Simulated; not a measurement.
**ZnGa63N64 defect cell: relaxing the atoms**

The task, for ZnGa63N64 defect cell: 2 runs in a chain (relaxing the atoms).

Method: DFT PBE, scalar-relativistic, plane waves, PAW, and further levels as typed in the inputs.

## 1. The structure to begin with

It takes space group P3m1 (No. 156, trigonal). Conventional cell: a = 12.760 Å, b = 12.760 Å, c = 10.378 Å, α = 90.00°, β = 90.00°, γ = 120.00°. Zn (site symmetry 3m) is surrounded by 4 N at 1.95 to 1.96 Å. Ga (site symmetry 3m) has 4 N at 1.95 to 1.96 Å as nearest neighbours. Around Ga (site symmetry 1) lie 4 N at 1.95 to 1.96 Å. Around Ga (site symmetry m) lie 4 N at 1.95 to 1.96 Å. Only part of the 40 independent sites is listed.

The input asks for a charge of -1 e on the cell.

Coordinates:

```cif
data_structure
_symmetry_space_group_name_H-M 'P3m1'
_symmetry_Int_Tables_number 156
_cell_length_a 12.7600
_cell_length_b 12.7600
_cell_length_c 10.3780
_cell_angle_alpha 90.000
_cell_angle_beta 90.000
_cell_angle_gamma 120.000
_cell_volume 1463.34
loop_
_atom_site_label
_atom_site_type_symbol
_atom_site_symmetry_multiplicity
_atom_site_Wyckoff_symbol
_atom_site_fract_x
_atom_site_fract_y
_atom_site_fract_z
_atom_site_occupancy
Zn1 Zn 1 a 0.00000 0.00000 0.00000 1
Ga1 Ga 1 a 0.00000 0.00000 0.50000 1
Ga2 Ga 6 e 0.00000 0.25000 0.00000 1
Ga3 Ga 6 e 0.00000 0.25000 0.50000 1
Ga4 Ga 3 d 0.00000 0.50000 0.00000 1
Ga5 Ga 3 d 0.00000 0.50000 0.50000 1
Ga6 Ga 3 d 0.25000 0.50000 0.00000 1
Ga7 Ga 3 d 0.25000 0.50000 0.50000 1
Ga8 Ga 3 d 0.50000 0.25000 0.00000 1
Ga9 Ga 3 d 0.50000 0.25000 0.50000 1
Ga10 Ga 3 d 0.08333 0.91667 0.25000 1
Ga11 Ga 3 d 0.08333 0.91667 0.75000 1
Ga12 Ga 6 e 0.08333 0.41667 0.25000 1
Ga13 Ga 6 e 0.08333 0.41667 0.75000 1
Ga14 Ga 3 d 0.33333 0.16667 0.25000 1
Ga15 Ga 3 d 0.33333 0.16667 0.75000 1
Ga16 Ga 1 b 0.33333 0.66667 0.25000 1
Ga17 Ga 1 b 0.33333 0.66667 0.75000 1
Ga18 Ga 3 d 0.58333 0.16667 0.25000 1
Ga19 Ga 3 d 0.58333 0.16667 0.75000 1
N1 N 1 a 0.00000 0.00000 0.18840 1
N2 N 1 a 0.00000 0.00000 0.68840 1
N3 N 6 e 0.00000 0.25000 0.18840 1
N4 N 6 e 0.00000 0.25000 0.68840 1
N5 N 3 d 0.00000 0.50000 0.18840 1
N6 N 3 d 0.00000 0.50000 0.68840 1
N7 N 3 d 0.25000 0.50000 0.18840 1
N8 N 3 d 0.25000 0.50000 0.68840 1
N9 N 3 d 0.50000 0.25000 0.18840 1
N10 N 3 d 0.50000 0.25000 0.68840 1
N11 N 3 d 0.08333 0.91667 0.43840 1
N12 N 3 d 0.08333 0.91667 0.93840 1
N13 N 6 e 0.08333 0.41667 0.43840 1
N14 N 6 e 0.08333 0.41667 0.93840 1
N15 N 3 d 0.33333 0.16667 0.43840 1
N16 N 3 d 0.33333 0.16667 0.93840 1
N17 N 1 b 0.33333 0.66667 0.43840 1
N18 N 1 b 0.33333 0.66667 0.93840 1
N19 N 3 d 0.58333 0.16667 0.43840 1
N20 N 3 d 0.58333 0.16667 0.93840 1
```

## 2. Relaxing the atoms: ZnGa63N64 defect cell, no spin, charge -1

input.yaml reads:

```yaml
crystal:
  lattice:
    - [12.76, 0.0, 0.0]
    - [-6.38, 11.0504841524, 0.0]
    - [0.0, 0.0, 10.378]
  atoms:
    - { symbol: Zn, position: [0.0833333332, 0.1666666668, 0.0] }
    - { symbol: Ga, position: [0.0833333332, 0.1666666668, 0.5] }
    - { symbol: Ga, position: [0.0833333332, 0.4166666667, 0.0] }
    - { symbol: Ga, position: [0.0833333332, 0.4166666667, 0.5] }
    - { symbol: Ga, position: [0.0833333332, 0.6666666668, 0.0] }
    - { symbol: Ga, position: [0.0833333332, 0.6666666668, 0.5] }
    - { symbol: Ga, position: [0.0833333332, 0.9166666668, 0.0] }
    - { symbol: Ga, position: [0.0833333332, 0.9166666668, 0.5] }
    - { symbol: Ga, position: [0.3333333333, 0.1666666668, 0.0] }
    - { symbol: Ga, position: [0.3333333333, 0.1666666668, 0.5] }
    - { symbol: Ga, position: [0.3333333333, 0.4166666667, 0.0] }
    - { symbol: Ga, position: [0.3333333333, 0.4166666667, 0.5] }
    - { symbol: Ga, position: [0.3333333333, 0.6666666668, 0.0] }
    - { symbol: Ga, position: [0.3333333333, 0.6666666668, 0.5] }
    - { symbol: Ga, position: [0.3333333333, 0.9166666668, 0.0] }
    - { symbol: Ga, position: [0.3333333333, 0.9166666668, 0.5] }
    - { symbol: Ga, position: [0.5833333332, 0.1666666668, 0.0] }
    - { symbol: Ga, position: [0.5833333332, 0.1666666668, 0.5] }
    - { symbol: Ga, position: [0.5833333332, 0.4166666667, 0.0] }
    - { symbol: Ga, position: [0.5833333332, 0.4166666667, 0.5] }
    - { symbol: Ga, position: [0.5833333332, 0.6666666668, 0.0] }
    - { symbol: Ga, position: [0.5833333332, 0.6666666668, 0.5] }
    - { symbol: Ga, position: [0.5833333332, 0.9166666668, 0.0] }
    - { symbol: Ga, position: [0.5833333332, 0.9166666668, 0.5] }
    - { symbol: Ga, position: [0.8333333332, 0.1666666668, 0.0] }
    - { symbol: Ga, position: [0.8333333332, 0.1666666668, 0.5] }
    - { symbol: Ga, position: [0.8333333332, 0.4166666667, 0.0] }
    - { symbol: Ga, position: [0.8333333332, 0.4166666667, 0.5] }
    - { symbol: Ga, position: [0.8333333332, 0.6666666668, 0.0] }
    - { symbol: Ga, position: [0.8333333332, 0.6666666668, 0.5] }
    - { symbol: Ga, position: [0.8333333332, 0.9166666668, 0.0] }
    - { symbol: Ga, position: [0.8333333332, 0.9166666668, 0.5] }
    - { symbol: Ga, position: [0.1666666668, 0.0833333332, 0.25] }
    - { symbol: Ga, position: [0.1666666668, 0.0833333332, 0.75] }
    - { symbol: Ga, position: [0.1666666668, 0.3333333333, 0.25] }
    - { symbol: Ga, position: [0.1666666668, 0.3333333333, 0.75] }
    - { symbol: Ga, position: [0.1666666668, 0.5833333332, 0.25] }
    - { symbol: Ga, position: [0.1666666668, 0.5833333332, 0.75] }
    - { symbol: Ga, position: [0.1666666668, 0.8333333332, 0.25] }
    - { symbol: Ga, position: [0.1666666668, 0.8333333332, 0.75] }
    - { symbol: Ga, position: [0.4166666667, 0.0833333332, 0.25] }
    - { symbol: Ga, position: [0.4166666667, 0.0833333332, 0.75] }
    - { symbol: Ga, position: [0.4166666667, 0.3333333333, 0.25] }
    - { symbol: Ga, position: [0.4166666667, 0.3333333333, 0.75] }
    - { symbol: Ga, position: [0.4166666667, 0.5833333332, 0.25] }
    - { symbol: Ga, position: [0.4166666667, 0.5833333332, 0.75] }
    - { symbol: Ga, position: [0.4166666667, 0.8333333332, 0.25] }
    - { symbol: Ga, position: [0.4166666667, 0.8333333332, 0.75] }
    - { symbol: Ga, position: [0.6666666668, 0.0833333332, 0.25] }
    - { symbol: Ga, position: [0.6666666668, 0.0833333332, 0.75] }
    - { symbol: Ga, position: [0.6666666668, 0.3333333333, 0.25] }
    - { symbol: Ga, position: [0.6666666668, 0.3333333333, 0.75] }
    - { symbol: Ga, position: [0.6666666668, 0.5833333332, 0.25] }
    - { symbol: Ga, position: [0.6666666668, 0.5833333332, 0.75] }
    - { symbol: Ga, position: [0.6666666668, 0.8333333332, 0.25] }
    - { symbol: Ga, position: [0.6666666668, 0.8333333332, 0.75] }
    - { symbol: Ga, position: [0.9166666668, 0.0833333332, 0.25] }
    - { symbol: Ga, position: [0.9166666668, 0.0833333332, 0.75] }
    - { symbol: Ga, position: [0.9166666668, 0.3333333333, 0.25] }
    - { symbol: Ga, position: [0.9166666668, 0.3333333333, 0.75] }
    - { symbol: Ga, position: [0.9166666668, 0.5833333332, 0.25] }
    - { symbol: Ga, position: [0.9166666668, 0.5833333332, 0.75] }
    - { symbol: Ga, position: [0.9166666668, 0.8333333332, 0.25] }
    - { symbol: Ga, position: [0.9166666668, 0.8333333332, 0.75] }
    - { symbol: "N", position: [0.0833333332, 0.1666666668, 0.1884] }
    - { symbol: "N", position: [0.0833333332, 0.1666666668, 0.6884] }
    - { symbol: "N", position: [0.0833333332, 0.4166666667, 0.1884] }
    - { symbol: "N", position: [0.0833333332, 0.4166666667, 0.6884] }
    - { symbol: "N", position: [0.0833333332, 0.6666666668, 0.1884] }
    - { symbol: "N", position: [0.0833333332, 0.6666666668, 0.6884] }
    - { symbol: "N", position: [0.0833333332, 0.9166666668, 0.1884] }
    - { symbol: "N", position: [0.0833333332, 0.9166666668, 0.6884] }
    - { symbol: "N", position: [0.3333333333, 0.1666666668, 0.1884] }
    - { symbol: "N", position: [0.3333333333, 0.1666666668, 0.6884] }
    - { symbol: "N", position: [0.3333333333, 0.4166666667, 0.1884] }
    - { symbol: "N", position: [0.3333333333, 0.4166666667, 0.6884] }
    - { symbol: "N", position: [0.3333333333, 0.6666666668, 0.1884] }
    - { symbol: "N", position: [0.3333333333, 0.6666666668, 0.6884] }
    - { symbol: "N", position: [0.3333333333, 0.9166666668, 0.1884] }
    - { symbol: "N", position: [0.3333333333, 0.9166666668, 0.6884] }
    - { symbol: "N", position: [0.5833333332, 0.1666666668, 0.1884] }
    - { symbol: "N", position: [0.5833333332, 0.1666666668, 0.6884] }
    - { symbol: "N", position: [0.5833333332, 0.4166666667, 0.1884] }
    - { symbol: "N", position: [0.5833333332, 0.4166666667, 0.6884] }
    - { symbol: "N", position: [0.5833333332, 0.6666666668, 0.1884] }
    - { symbol: "N", position: [0.5833333332, 0.6666666668, 0.6884] }
    - { symbol: "N", position: [0.5833333332, 0.9166666668, 0.1884] }
    - { symbol: "N", position: [0.5833333332, 0.9166666668, 0.6884] }
    - { symbol: "N", position: [0.8333333332, 0.1666666668, 0.1884] }
    - { symbol: "N", position: [0.8333333332, 0.1666666668, 0.6884] }
    - { symbol: "N", position: [0.8333333332, 0.4166666667, 0.1884] }
    - { symbol: "N", position: [0.8333333332, 0.4166666667, 0.6884] }
    - { symbol: "N", position: [0.8333333332, 0.6666666668, 0.1884] }
    - { symbol: "N", position: [0.8333333332, 0.6666666668, 0.6884] }
    - { symbol: "N", position: [0.8333333332, 0.9166666668, 0.1884] }
    - { symbol: "N", position: [0.8333333332, 0.9166666668, 0.6884] }
    - { symbol: "N", position: [0.1666666668, 0.0833333332, 0.4384] }
    - { symbol: "N", position: [0.1666666668, 0.0833333332, 0.9384] }
    - { symbol: "N", position: [0.1666666668, 0.3333333333, 0.4384] }
    - { symbol: "N", position: [0.1666666668, 0.3333333333, 0.9384] }
    - { symbol: "N", position: [0.1666666668, 0.5833333332, 0.4384] }
    - { symbol: "N", position: [0.1666666668, 0.5833333332, 0.9384] }
    - { symbol: "N", position: [0.1666666668, 0.8333333332, 0.4384] }
    - { symbol: "N", position: [0.1666666668, 0.8333333332, 0.9384] }
    - { symbol: "N", position: [0.4166666667, 0.0833333332, 0.4384] }
    - { symbol: "N", position: [0.4166666667, 0.0833333332, 0.9384] }
    - { symbol: "N", position: [0.4166666667, 0.3333333333, 0.4384] }
    - { symbol: "N", position: [0.4166666667, 0.3333333333, 0.9384] }
    - { symbol: "N", position: [0.4166666667, 0.5833333332, 0.4384] }
    - { symbol: "N", position: [0.4166666667, 0.5833333332, 0.9384] }
    - { symbol: "N", position: [0.4166666667, 0.8333333332, 0.4384] }
    - { symbol: "N", position: [0.4166666667, 0.8333333332, 0.9384] }
    - { symbol: "N", position: [0.6666666668, 0.0833333332, 0.4384] }
    - { symbol: "N", position: [0.6666666668, 0.0833333332, 0.9384] }
    - { symbol: "N", position: [0.6666666668, 0.3333333333, 0.4384] }
    - { symbol: "N", position: [0.6666666668, 0.3333333333, 0.9384] }
    - { symbol: "N", position: [0.6666666668, 0.5833333332, 0.4384] }
    - { symbol: "N", position: [0.6666666668, 0.5833333332, 0.9384] }
    - { symbol: "N", position: [0.6666666668, 0.8333333332, 0.4384] }
    - { symbol: "N", position: [0.6666666668, 0.8333333332, 0.9384] }
    - { symbol: "N", position: [0.9166666668, 0.0833333332, 0.4384] }
    - { symbol: "N", position: [0.9166666668, 0.0833333332, 0.9384] }
    - { symbol: "N", position: [0.9166666668, 0.3333333333, 0.4384] }
    - { symbol: "N", position: [0.9166666668, 0.3333333333, 0.9384] }
    - { symbol: "N", position: [0.9166666668, 0.5833333332, 0.4384] }
    - { symbol: "N", position: [0.9166666668, 0.5833333332, 0.9384] }
    - { symbol: "N", position: [0.9166666668, 0.8333333332, 0.4384] }
    - { symbol: "N", position: [0.9166666668, 0.8333333332, 0.9384] }
total_charge: -1
scf:
  occupations: { method: fixed }
output:
  forces: true
  stress: false
  eigenvalues: true
  efg: {}
  charged_corrections: { epsilon: 10.0 }
hamiltonian:
  xc: pbe
kpoints:
  mp_grid: { grid: [1, 1, 1] }
basis:
  ecutwfc: 450
relax:
  f_tol: 0.02
  max_steps: 40
```

Launch:

```sh
$ dft run input.yaml --threads 16 --pin off --max-ram 57344MiB --backend cpu --events-out ev --progress --plain --runs-dir out
```

The log of the run, cut to the lines that bear on the results:

```text
Warning: RAYON_NUM_THREADS=16 ignored (pool sized by the plan → 16); use --threads N
[...]
Pseudopotentials: kind: paw
Pseudopotential: Zn, paw, valence charge 12, recommended cutoff 420 eV (normal), Zn.paw
Pseudopotential: Ga, paw, valence charge 13, recommended cutoff 420 eV (normal), Ga.paw
Pseudopotential: N, paw, valence charge 5, recommended cutoff 420 eV (normal), N.paw
Functional definition: PBE
[...]
Crystal: 128 atoms, lattice volume = 1463.341 Å³
Basis set: ecut = 450 eV, 31751 PW (Γ), exchange–correlation on 180×180×144 points (8 copies of the dense FFT grid, shifted against one another)
Bands: 704, of which v1, the nominal top of the filled ones, is band 576 counted from 1 (575 counted from 0)
Symmetry: 6 space group operations
Space group: P3m1 (ITA 156), of the structure as read, at distance tolerance 1.1e-4 Å
k-points: 1
[...]
SCF iter   1: F=—  HF=-266267.942461 eV  |F-HF|=—  |Δ(HF+E_count)|=         —  Δρ=3.89e-3  dr2=1.70e-1  ethr=1.77e-3  ⟨swp⟩=5.0  Hψ=2169  notcnv=0  defer=122
[...]
relax step   1: F+E_penalty+E_count = -266267.90587697 eV  Δ(F+E_penalty+E_count) = +0.000e0 eV  max|allowed force component| = 1.438e0 eV/Å  Δτ_max = 0.0000 Å  (7 SCF iters, dr2 threshold 1.00e-5 eV, accepted)
[...]
relax step   4: F+E_penalty+E_count = -266268.21932361 eV  Δ(F+E_penalty+E_count) = -2.093e-5 eV  max|allowed force component| = 2.594e-2 eV/Å  Δτ_max = 0.0000 Å  (5 SCF iters, accepted)
[...]
    - { symbol: N, position: [0.41758645202934686, 0.5840864135571049, 0.9386428044264685] }
    - { symbol: N, position: [0.4166666666666667, 0.8333333333333333, 0.43845796816140153] }
    - { symbol: N, position: [0.4166666666666667, 0.8333333333333333, 0.9385317982326193] }
    - { symbol: N, position: [0.6664545659762428, 0.0832453557406078, 0.43826781807179166] }
    - { symbol: N, position: [0.6659135864428951, 0.08350003847224206, 0.9386428044264685] }
    - { symbol: N, position: [0.6666827751649052, 0.3333655503298106, 0.4384778067730967] }
    - { symbol: N, position: [0.6667523240174086, 0.3335046480348175, 0.9385080554774371] }
    - { symbol: N, position: [0.6666827751649053, 0.5833172248350948, 0.4384778067730967] }
    - { symbol: N, position: [0.6667523240174087, 0.5832476759825913, 0.9385080554774371] }
    - { symbol: N, position: [0.6664545659762426, 0.8332092102356349, 0.43826781807179166] }
    - { symbol: N, position: [0.6659135864428951, 0.8324135479706531, 0.9386428044264685] }
    - { symbol: N, position: [0.9158581804014209, 0.08292909020071033, 0.4391585209393855] }
    - { symbol: N, position: [0.9109561137921238, 0.08047805689606183, 0.9360820840897622] }
    - { symbol: N, position: [0.9166084324416035, 0.33339156755839655, 0.43796973555762436] }
    - { symbol: N, position: [0.9165608177199229, 0.3334391822800771, 0.9385771643848498] }
    - { symbol: N, position: [0.9166344496701896, 0.5833172248350948, 0.4384778067730967] }
    - { symbol: N, position: [0.9164953519651826, 0.5832476759825913, 0.9385080554774371] }
    - { symbol: N, position: [0.9166084324416035, 0.8332168648832069, 0.43796973555762436] }
    - { symbol: N, position: [0.9165608177199231, 0.833121635439846, 0.9385771643848498] }
```

It took 79 s on 16 threads of AMD EPYC 7R43 (Zen 3), shared host; peak memory 3.4 GiB.

The steps of the relaxation:

| step | energy from step 1 (eV/cell) | largest force component (eV/Å) |
| --- | --- | --- |
| 1 | 0.0000 | 1.4376 |
| 2 | -0.2418 | 0.7083 |
| 3 | -0.3134 | 0.0261 |
| 4 | -0.3134 | 0.0259 |
| 5 | -0.3139 | 0.0073 |

Step 1 is the start.

[end of part 1 of 2]
